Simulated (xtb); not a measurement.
**HfCl4 (hafnium tetrachloride) in xtb**

Wanted: an optimisation with harmonic vibrations of HfCl4 (hafnium tetrachloride).

Program for the calculation: xtb 6.7.1 later snapshot.

### Step 1. The molecule

HfCl4 has 5 atoms, charge 0, and is taken as a singlet. As SMILES, `[Cl][Hf]([Cl])([Cl])[Cl]`. The shape comes from GFN2-xTB, which is rough for such elements, and wasn't checked as a minimum. The run starts from this shape.

Bond lengths: Cl1–Hf2 2.244 Å, Hf2–Cl3 2.243 Å, Hf2–Cl4 2.245 Å, Hf2–Cl5 2.244 Å. Angles: Cl1–Hf2–Cl3 109.9°, Cl1–Hf2–Cl4 108.9°, Cl1–Hf2–Cl5 109.8°, Cl3–Hf2–Cl4 109.6°, Cl3–Hf2–Cl5 109.5°, Cl4–Hf2–Cl5 109.1°.

### Step 2. The run

Input file .CHRG:

```
0
```

Input file .UHF:

```
0
```

Input file struc.xyz:

```xyz
5
start
Cl    -0.05717    -0.21339     2.23406
Hf     0.00603    -0.00159     0.00130
Cl     1.46170    -1.47328    -0.86366
Cl    -2.04314    -0.39448    -0.82639
Cl     0.63259     2.08274    -0.54531
```

Run with:

```
$ xtb --ohess tight --iterations 1 --cycles 30 --gfn2 -- struc.xyz > xtb.out
```

The program printed:

```text
* xtb version 6.7.1
   ID    Z sym.   atoms
    1   17 Cl     1, 3-5
    2   72 Hf     2

           -------------------------------------------------
          |                Calculation Setup                |
           -------------------------------------------------

          program call               : xtb --ohess tight --iterations 1 --cycles 30 --gfn2 -- struc.xyz
          coordinate file            : struc.xyz
          omp threads                :                     1

           -------------------------------------------------
          |                 G F N 2 - x T B                 |
           -------------------------------------------------

[... 2 lines left out ...]
        zeta-weighting                 0.500000
[... 34 lines left out ...]
          :  -> SCF convergence          0.1000000E-05 Eh   :
          :  -> wf. convergence          0.1000000E-03 e    :
[... 8 lines left out ...]
   *** convergence criteria cannot be satisfied within 1 iterations ***
[... 1 line left out ...]
         #    Occupation            Energy/Eh            Energy/eV
      -------------------------------------------------------------
         1        2.0000           -1.1857483             -32.2659
       ...           ...                  ...                  ...
        10        2.0000           -0.5607225             -15.2580
        11        2.0000           -0.5244877             -14.2720
        12        2.0000           -0.5242023             -14.2643
[... 8 lines of this table left out ...]
        21                         -0.4537202             -12.3464
       ...                                ...                  ...
        45                          0.3732251              10.1560
      -------------------------------------------------------------
                  HL-Gap            0.0082769 Eh            0.2252 eV
             Fermi-level           -0.4821723 Eh          -13.1206 eV

 SCC (total)                   0 d,  0 h,  0 min,  0.004 sec
 SCC setup                      ...        0 min,  0.000 sec (  1.398%)
 Dispersion                     ...        0 min,  0.000 sec (  0.447%)
 classical contributions        ...        0 min,  0.000 sec (  0.090%)
 integral evaluation            ...        0 min,  0.001 sec ( 31.215%)
 iterations                     ...        0 min,  0.001 sec ( 15.868%)
 molecular gradient             ...        0 min,  0.002 sec ( 48.589%)
 printout                       ...        0 min,  0.000 sec (  2.163%)

########################################################################
[ERROR] Program stopped due to fatal error
-3- Single point calculation terminated
-2- xtb_calculator_singlepoint: Electronic structure method terminated
-1- scf: Self consistent charge iterator did not converge
########################################################################
```

Standard error:

```text
ERROR STOP
Error termination. Backtrace:
abnormal termination of xtb
```

Run time: 0.026 s. Hardware: 1 thread of Arm Neoverse V2, shared host.

### Step 3. Reading the log

The run stopped without converging.

The log says `1- scf: Self consistent charge iterator did not converge`. What is wrong: the iteration cap is too low for convergence. 
